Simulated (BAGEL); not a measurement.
# CH3BF2O (methoxydifluoroborane) at HF/cc-pVDZ (density fitting with qzvpp-jkfit)

What is the vertical singlet–triplet gap of CH3BF2O (methoxydifluoroborane) at HF/cc-pVDZ (density fitting with qzvpp-jkfit)? 

The calculation is run with BAGEL 1.2.2.

1 further run of the same task is left out (set aside as unsound or not needed).

**1. The molecule**

The species is CH3BF2O (8 atoms), meant as a singlet with charge 0. SMILES: `COB(F)F`. The coordinates come from a PBE0-D4/def2-TZVP relaxation.

Bond lengths: C1–O2 1.417 Å, O2–B3 1.338 Å, B3–F4 1.321 Å, B3–F5 1.328 Å, C1–H6 1.091 Å, C1–H7 1.091 Å, C1–H8 1.091 Å. Angles: C1–O2–B3 122.7°, O2–B3–F4 119.2°, O2–B3–F5 123.0°, F4–B3–F5 117.8°, O2–C1–H6 108.6°, O2–C1–H7 108.6°, O2–C1–H8 111.8°, H6–C1–H7 108.9°, H6–C1–H8 109.4°, H7–C1–H8 109.4°.

**2. The energy at HF/cc-pVDZ (density fitting with qzvpp-jkfit)**

The input, input.json:

```json
{ "bagel" : [

{
  "title" : "molecule",
  "basis" : "cc-pvdz.json",
  "df_basis" : "qzvpp-jkfit",
  "angstrom" : "true",
  "geometry" : [
    { "atom" : "C", "xyz" : [      -0.803100,      -0.094400,       0.714000 ] },
    { "atom" : "O", "xyz" : [      -0.293000,      -0.345500,      -0.583700 ] },
    { "atom" : "B", "xyz" : [       0.930000,       0.038400,      -0.966200 ] },
    { "atom" : "F", "xyz" : [       1.335400,      -0.232500,      -2.193400 ] },
    { "atom" : "F", "xyz" : [       1.768700,       0.686400,      -0.165400 ] },
    { "atom" : "H", "xyz" : [      -1.712800,       0.500500,       0.621100 ] },
    { "atom" : "H", "xyz" : [      -1.050300,      -1.048800,       1.181000 ] },
    { "atom" : "H", "xyz" : [      -0.082800,       0.438800,       1.336900 ] }
  ]
},

{ "title" : "hf" },

{ "title" : "print", "file" : "orbitals.molden", "orbitals" : "true" }

]}
```

The basis set cc-pVDZ is read from a file made from the Basis Set Exchange's data (not shown).

Command:

```console
BAGEL_NUM_THREADS=1 BAGEL input.json > input.out
```

What it wrote:

```text
* using 1 threads per process

  ===============================================================
  ===============================================================

  *** Geometry ***

  { "atom" : "C", "xyz" : [     -1.517639,     -0.178390,      1.349264 ] },
  { "atom" : "O", "xyz" : [     -0.553690,     -0.652900,     -1.103033 ] },
  { "atom" : "B", "xyz" : [      1.757445,      0.072565,     -1.825853 ] },
  { "atom" : "F", "xyz" : [      2.523540,     -0.439361,     -4.144925 ] },
  { "atom" : "F", "xyz" : [      3.342359,      1.297108,     -0.312561 ] },
  { "atom" : "H", "xyz" : [     -3.236723,      0.945808,      1.173709 ] },
  { "atom" : "H", "xyz" : [     -1.984779,     -1.981945,      2.231767 ] },
  { "atom" : "H", "xyz" : [     -0.156469,      0.829212,      2.526375 ] },

  Number of auxiliary basis functions:      435

  Since a DF basis is specified, we compute 2- and 3-index integrals:
    o Being stored without compression. Storage requirement is 0.025 GB

  Number of basis functions:       85
  Number of electrons      :       40

    * METHOD: MOLECULE                             0.17

  *** RHF ***

  === Nuclear Repulsion ===
   172.7464746966

      * DIIS with orbital gradients will be used.

  === RHF iteration (cc-pvdz.json) ===
      0       -337.98795188          0.01595094           0.04
      1       -338.15983461          0.01012392           0.04
      2       -338.22758803          0.00111153           0.05
      3       -338.22856266          0.00024822           0.05
      4       -338.22859869          0.00007853           0.05
      5       -338.22860349          0.00002139           0.05
      6       -338.22860395          0.00000837           0.05
      7       -338.22860404          0.00000201           0.05
      8       -338.22860404          0.00000058           0.04
      9       -338.22860405          0.00000018           0.04
     10       -338.22860405          0.00000007           0.05
     11       -338.22860405          0.00000003           0.05
     12       -338.22860405          0.00000001           0.05
    * SCF iteration converged.

    * Permanent dipole moment:
           (    0.560659,    -0.064870,    -0.842025) a.u.

    * METHOD: HF                                   0.73

    * METHOD: PRINT                                0.01

  ===============================================================
```

Wall time 1.1 s (1 thread of Arm Neoverse V2, shared host); peak memory 0.1 GiB.

**3. The triplet at the same level**

The input, hf.json:

```json
{ "bagel": [

{
  "title": "molecule",
  "basis": "cc-pvdz.json",
  "df_basis": "qzvpp-jkfit",
  "angstrom": "true",
  "geometry": [
    { "atom": "C", "xyz": [      -0.803100,      -0.094400,       0.714000 ] },
    { "atom": "O", "xyz": [      -0.293000,      -0.345500,      -0.583700 ] },
    { "atom": "B", "xyz": [       0.930000,       0.038400,      -0.966200 ] },
    { "atom": "F", "xyz": [       1.335400,      -0.232500,      -2.193400 ] },
    { "atom": "F", "xyz": [       1.768700,       0.686400,      -0.165400 ] },
    { "atom": "H", "xyz": [      -1.712800,       0.500500,       0.621100 ] },
    { "atom": "H", "xyz": [      -1.050300,      -1.048800,       1.181000 ] },
    { "atom": "H", "xyz": [      -0.082800,       0.438800,       1.336900 ] }
  ]
},

{ "title": "uhf", "nopen": 2 },

{ "title": "print", "file": "orbitals.molden", "orbitals": "true" }

]}
```

The basis set cc-pVDZ is read from a file made from the Basis Set Exchange's data (not shown).

Command:

```console
BAGEL_NUM_THREADS=1 BAGEL hf.json > hf.out
```

What it wrote:

```text
* using 1 threads per process

  ===============================================================
  ===============================================================

  *** Geometry ***

  { "atom" : "C", "xyz" : [     -1.517639,     -0.178390,      1.349264 ] },
  { "atom" : "O", "xyz" : [     -0.553690,     -0.652900,     -1.103033 ] },
  { "atom" : "B", "xyz" : [      1.757445,      0.072565,     -1.825853 ] },
  { "atom" : "F", "xyz" : [      2.523540,     -0.439361,     -4.144925 ] },
  { "atom" : "F", "xyz" : [      3.342359,      1.297108,     -0.312561 ] },
  { "atom" : "H", "xyz" : [     -3.236723,      0.945808,      1.173709 ] },
  { "atom" : "H", "xyz" : [     -1.984779,     -1.981945,      2.231767 ] },
  { "atom" : "H", "xyz" : [     -0.156469,      0.829212,      2.526375 ] },

  Number of auxiliary basis functions:      435

  Since a DF basis is specified, we compute 2- and 3-index integrals:
    o Being stored without compression. Storage requirement is 0.025 GB

  Number of basis functions:       85
  Number of electrons      :       40

    * METHOD: MOLECULE                             0.16

  *** Open-shell HF ***

  === Nuclear Repulsion ===
   172.7464746966

      * DIIS with orbital gradients will be used.

  === UHF iteration (cc-pvdz.json) ===
      0       -337.52758290          0.03155555           0.09
      1       -337.73104784          0.02258820           0.09
      2       -337.80064407          0.01345031           0.09
      3       -337.84404238          0.00333352           0.09
      4       -337.85282436          0.00246604           0.09
      5       -337.86000385          0.00152085           0.09
      6       -337.86346081          0.00064572           0.09
      7       -337.86387079          0.00044152           0.08
      8       -337.86409576          0.00034192           0.08
      9       -337.86464647          0.00022180           0.09
[... 57 lines of this table left out ...]
     67       -337.86511026          0.00000002           0.08
     68       -337.86511026          0.00000002           0.08
     69       -337.86511026          0.00000001           0.08
     70       -337.86511026          0.00000001           0.08
    * SCF iteration converged.

    * S^2 (UHF) is 2.0098

    * Permanent dipole moment:
           (    0.590216,     0.071116,    -0.501578) a.u.

    * METHOD: UHF                                  6.22

    * METHOD: PRINT                                0.01

  ===============================================================
```

Run time: 6.6 s. Hardware: 1 thread of Arm Neoverse V2, shared host; peak memory 0.1 GiB.

**4. Summary of results**

At HF/cc-pVDZ (density fitting with qzvpp-jkfit):

```
                                        quantity          value
                           singlet: total energy  -338.22860 Eh
                          singlet: dipole moment         2.58 D
                            singlet: HOMO energy      -13.35 eV
                            singlet: LUMO energy        5.02 eV
                          singlet: HOMO–LUMO gap       18.37 eV
                           triplet: total energy  -337.86511 Eh
                          triplet: dipole moment         1.98 D
                                   triplet: ⟨S²⟩          2.010
vertical energy of the triplet above the singlet       9.891 eV
```

**Reading.** At this shape the triplet lies 9.89 eV (954 kJ/mol) above the singlet.
